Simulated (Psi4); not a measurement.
# SiPH5O2 (SMILES O[SiH2]OP): wB97X-V/6-31G(d) (spherical functions)

Aim: the vertical singlet–triplet gap of SiPH5O2 at wB97X-V/6-31G* (spherical functions), from 2 runs. 

The calculation is run with Psi4 1.11.

1 further run of the same task is left out (set aside as unsound or not needed).

## Step 1: The system as given

SiPH5O2: 9 atoms, total charge 0, spin state singlet. SMILES: `O[SiH2]OP`. The shape is that of a PBE0-D4/def2-TZVP optimisation. This is one conformer, not always the lowest.

Bond lengths: O1–Si2 1.637 Å, Si2–O3 1.648 Å, O3–P4 1.646 Å, O1–H5 0.958 Å, Si2–H6 1.486 Å, Si2–H7 1.473 Å, P4–H8 1.424 Å, P4–H9 1.424 Å. Some angles: O1–Si2–O3 112.6°, Si2–O3–P4 125.8°, O1–Si2–H6 109.8°, O1–Si2–H7 106.9°, O3–Si2–H6 108.4°, O3–Si2–H7 105.8°, Si2–O1–H5 118.2°, O3–P4–H8 98.7°, O3–P4–H9 98.7°, H6–Si2–H7 113.3°.

## Step 2: The energy at wB97X-V/6-31G(d) (spherical functions)

Input file input.in:

```
memory 2200 MB

molecule {
  0 1
  O     -0.307900     1.144300    -1.642900
  Si     0.817700     0.562000    -0.606400
  O      0.302400    -0.778100     0.201800
  P     -0.942200    -0.834900     1.277600
  H     -0.998700     1.706900    -1.290600
  H      1.170600     1.605300     0.391300
  H      1.964500     0.123500    -1.421100
  H     -0.305900    -1.590900     2.302600
  H     -1.612000    -1.984300     0.770600
  symmetry c1
  no_reorient
  no_com
}

set {
  basis 6-31G*
  puream true
  e_convergence 1e-09
  d_convergence 1e-08
  scf_type pk
  dft_radial_points 99
  dft_spherical_points 590
}

result, w = energy('wb97x-v', return_wfn=True)
print_variables()
```

Command:

```bash
$ psi4 -n 1 input.in input.out
```

input.out:

```text
[...]
  Running in c1 symmetry.
[...]
  Nuclear repulsion =  233.152845558399036
[...]
  Multiplicity = 1
[...]
  Nalpha       = 25
  Nbeta        = 25
[...]
    Number of basis functions: 74
[...]
   @RKS iter   1:  -783.97470026944313   -5.29804e-01   9.38416e-03 ADIIS/DIIS
[...]
   @RKS iter  12:  -784.16946715291692   -1.13687e-12   3.32411e-09 DIIS
[...]
    Orbital Energies [Eh]
    ---------------------
    Doubly Occupied:
       1A    -77.113037     2A    -66.176059     3A    -19.238600
       4A    -19.234234     5A     -6.692806     6A     -5.422842
       7A     -4.848845     8A     -4.845129     9A     -4.840455
      10A     -3.774268    11A     -3.772863    12A     -3.771187
      13A     -1.151393    14A     -1.130973    15A     -0.775367
      16A     -0.679243    17A     -0.598378    18A     -0.558700
      19A     -0.542252    20A     -0.515788    21A     -0.478967
      22A     -0.450405    23A     -0.428173    24A     -0.409538
      25A     -0.351533
[...]
  @RKS Final Energy:  -784.16946715291692
   => Energetics <=
    Nuclear Repulsion Energy =            233.1528455583990365
    One-Electron Energy =               -1547.5829972661667853
    Two-Electron Energy =                 576.5738440627274031
    DFT Exchange-Correlation Energy =     -46.5169315732035642
    Empirical Dispersion Energy =           0.0000000000000000
    VV10 Nonlocal Energy =                  0.2037720653268935
    Total Energy =                       -784.1694671529169227
[...]
 Multipole Moments:
 ------------------------------------------------------------------------------------
     Multipole            Electronic (a.u.)      Nuclear  (a.u.)        Total (a.u.)
 ------------------------------------------------------------------------------------
 L = 1.  Multiply by 2.5417464519 to convert [e a0] to [Debye]
 Dipole X            :          4.3923355           -4.7445354           -0.3521999
 Dipole Y            :          3.7733189           -3.5250951            0.2482238
 Dipole Z            :          0.6449885           -0.1919962            0.4529923
 Magnitude           :                                                    0.6251894
[...]
```

It took 1.7 min on 1 thread of Intel Xeon 6975P-C (Granite Rapids), shared host; peak memory 1.2 GiB.

## Step 3: The triplet

Input file h5o2psi.json:

```json
{
 "schema_name": "qcschema_input",
 "schema_version": 1,
 "molecule": {
  "schema_name": "qcschema_molecule",
  "schema_version": 2,
  "symbols": ["O", "Si", "O", "P", "H", "H", "H", "H", "H"],
  "geometry": [-0.58184667, 2.1624136, -3.10463105, 1.54522905, 1.06202608, -1.14592992, 0.57145318, -1.4703959, 0.38134673, -1.78049995, -1.57773234, 2.4143141, -1.88726948, 3.22557352, -2.43888054, 2.2121134, 3.03357735, 0.73944983, 3.71236697, 0.23338118, -2.6854898, -0.57806722, -3.00636529, 4.35128337, -3.04623851, -3.74978355, 1.45622295],
  "molecular_charge": 0,
  "molecular_multiplicity": 3,
  "fix_symmetry": "c1"
 },
 "driver": "energy",
 "model": {
  "method": "wb97x-v",
  "basis": "6-31G*"
 },
 "keywords": {
  "reference": "uks",
  "puream": true,
  "e_convergence": 1e-09,
  "d_convergence": 1e-08,
  "scf_type": "pk",
  "dft_radial_points": 99,
  "dft_spherical_points": 590,
  "maxiter": 100
 }
}
```

Command:

```bash
$ psi4 --qcschema h5o2psi.json -n 1 --memory 2200MB
```

stdout:

```text
[...]
  Running in c1 symmetry.
[...]
  Nuclear repulsion =  233.152845786720434
[...]
  Multiplicity = 3
[...]
  Nalpha       = 26
  Nbeta        = 24
[...]
    Number of basis functions: 74
[...]
   @UKS iter   1:  -783.74704615693349   -3.02150e-01   1.00733e-02 DIIS/ADIIS
[...]
   @UKS iter  19:  -783.98886142363665   -9.20863e-12   8.32719e-09 DIIS
[...]
   @S^2 Observed:                2.003267934E+00
[...]
    Orbital Energies [Eh]
    ---------------------
    Alpha Occupied:
       1A    -77.150782     2A    -66.177690     3A    -19.251652
       4A    -19.232285     5A     -6.724580     6A     -5.424602
       7A     -4.882335     8A     -4.876642     9A     -4.876485
      10A     -3.776258    11A     -3.774548    12A     -3.772793
      13A     -1.167782    14A     -1.134720    15A     -0.800080
      16A     -0.685171    17A     -0.611241    18A     -0.583297
      19A     -0.559796    20A     -0.529663    21A     -0.484856
      22A     -0.456269    23A     -0.434647    24A     -0.420280
      25A     -0.409203    26A     -0.175420
    Alpha Virtual:
[...]
  @UKS Final Energy:  -783.98886142363665
   => Energetics <=
    Nuclear Repulsion Energy =            233.1528457867204338
    One-Electron Energy =               -1546.9245175064165778
    Two-Electron Energy =                 576.0724251113769014
    DFT Exchange-Correlation Energy =     -46.4928152569922091
    Empirical Dispersion Energy =           0.0000000000000000
    VV10 Nonlocal Energy =                  0.2032004416748026
    Total Energy =                       -783.9888614236366493
[...]
 Multipole Moments:
 ------------------------------------------------------------------------------------
     Multipole            Electronic (a.u.)      Nuclear  (a.u.)        Total (a.u.)
 ------------------------------------------------------------------------------------
 L = 1.  Multiply by 2.5417464519 to convert [e a0] to [Debye]
 Dipole X            :         -1.5995625            1.3339041           -0.2656584
 Dipole Y            :         -0.4383785            0.8263463            0.3879678
 Dipole Z            :          0.8652379           -0.5023799            0.3628580
 Magnitude           :                                                    0.5939355
[...]
```

The result, in JSON:

```text
{
 "driver": "energy",
 "model": {
  "method": "wb97x-v",
  "basis": "6-31G*"
 },
 "success": true,
 "return_result": -783.9888614236366,
 "properties": {
  "calcinfo_nbasis": 74,
  "calcinfo_nmo": 74,
  "calcinfo_nalpha": 26,
  "calcinfo_nbeta": 24,
  "calcinfo_natom": 9,
  "nuclear_repulsion_energy": 233.15284578672043,
  "return_energy": -783.9888614236366,
  "scf_one_electron_energy": -1546.9245175064166,
  "scf_two_electron_energy": 576.0724251113769,
  "scf_vv10_energy": 0.20320044167480264,
  "scf_xc_energy": -46.49281525699221,
  "scf_dipole_moment": [-0.265658393821417, 0.38796778932140763, 0.3628580070376717],
  "scf_total_energy": -783.9888614236366,
  "scf_iterations": 19
 }
}
```

Wall time 2.9 min (1 thread of Intel Xeon 6975P-C (Granite Rapids), shared host); peak memory 1.2 GiB.

## Step 4: What came out

At wB97X-V/6-31G* (spherical functions):

| quantity | value |
| --- | --- |
| singlet: total energy | -784.16947 Eh |
| singlet: dipole moment | 1.59 D |
| singlet: HOMO energy | -9.57 eV |
| singlet: LUMO energy | 2.23 eV |
| singlet: HOMO–LUMO gap | 11.80 eV |
| triplet: total energy | -783.98886 Eh |
| triplet: dipole moment | 1.51 D |
| triplet: HOMO energy (highest over α and β) | -4.77 eV |
| triplet: LUMO energy (lowest over α and β) | -2.65 eV |
| triplet: ⟨S²⟩ | 2.003 |
| vertical energy of the triplet above the singlet | 4.915 eV |

In words: At this shape the triplet lies 4.91 eV (474 kJ/mol) above the singlet.
